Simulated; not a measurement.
# Rb2ScTlBr6: the cost of one run

Program: an electronic-structure code. Level of theory: DFT PBE+D3(BJ), scalar-relativistic, plane waves, PAW. These are calculated values, not measurements.

## 1. Starting point

It takes space group Fm-3m (No. 225, cubic). Conventional cell: a = 11.684 Å, b = 11.684 Å, c = 11.684 Å, α = 90.00°, β = 90.00°, γ = 90.00°. Around Rb (site symmetry -43m) lie 12 Br at 4.14 Å. Around Sc (site symmetry m-3m) lie 6 Br at 2.66 Å. Tl (site symmetry m-3m) has 6 Br at 3.18 Å as nearest neighbours. Br (site symmetry 4mm) has 1 Sc at 2.66 Å and 1 Tl at 3.18 Å as nearest neighbours.

As a file:

```
CELL_PARAMETERS angstrom
0.00000 5.84224 5.84224
5.84224 0.00000 5.84224
5.84224 5.84224 0.00000
ATOMIC_POSITIONS crystal
Rb 0.75000 0.75000 0.75000
Rb 0.25000 0.25000 0.25000
Sc 0.00000 0.00000 0.00000
Tl 0.50000 0.50000 0.50000
Br 0.77215 0.22785 0.22785
Br 0.22785 0.22785 0.77215
Br 0.22785 0.77215 0.77215
Br 0.22785 0.77215 0.22785
Br 0.77215 0.22785 0.77215
Br 0.77215 0.77215 0.22785
```

Source of the structure: the Materials Project (structure only).

(A quick probe on a coarse mesh, which set the mesh and smearing, is not shown.)

## 3. Full relaxation

The input, input.yaml:

```yaml
crystal:
  lattice:
    - [0.0, 5.842244, 5.842244]
    - [5.842244, 0.0, 5.842244]
    - [5.842244, 5.842244, 0.0]
  atoms:
    - { symbol: Rb, position: [0.75, 0.75, 0.75] }
    - { symbol: Rb, position: [0.25, 0.25, 0.25] }
    - { symbol: Sc, position: [0.0, 0.0, 0.0] }
    - { symbol: Tl, position: [0.5, 0.5, 0.5] }
    - { symbol: Br, position: [0.772146, 0.227854, 0.227854] }
    - { symbol: Br, position: [0.227854, 0.227854, 0.772146] }
    - { symbol: Br, position: [0.227854, 0.772146, 0.772146] }
    - { symbol: Br, position: [0.227854, 0.772146, 0.227854] }
    - { symbol: Br, position: [0.772146, 0.227854, 0.772146] }
    - { symbol: Br, position: [0.772146, 0.772146, 0.227854] }
basis:
  ecutwfc: 420
kpoints:
  mp_grid: { grid: [4, 4, 4] }
hamiltonian:
  xc: pbe
  dispersion: d3bj
scf:
  occupations: { method: gaussian, width: 0.02 }
output:
  forces: true
  stress: true
  eigenvalues: true
  write_density: true
  write_potential: true
  elf: true
  volumetric_format: npy
relax:
  adjacent_minimum: "off"
  f_tol: 0.005
  max_steps: 80
  cell: { stress_tol: 0.05 }
```

Started as:

```bash
> dft run input.yaml --threads 2 --pin off --max-ram 5120MiB --backend cpu --events-out ev --progress --plain --runs-dir out
```

**Question.** How long does this run take on 2 threads of Intel Xeon at 2.50GHz (Skylake/Cascade Lake), shared host, and how much memory does it need?

About 83 s, with a peak of 0.8 GiB.
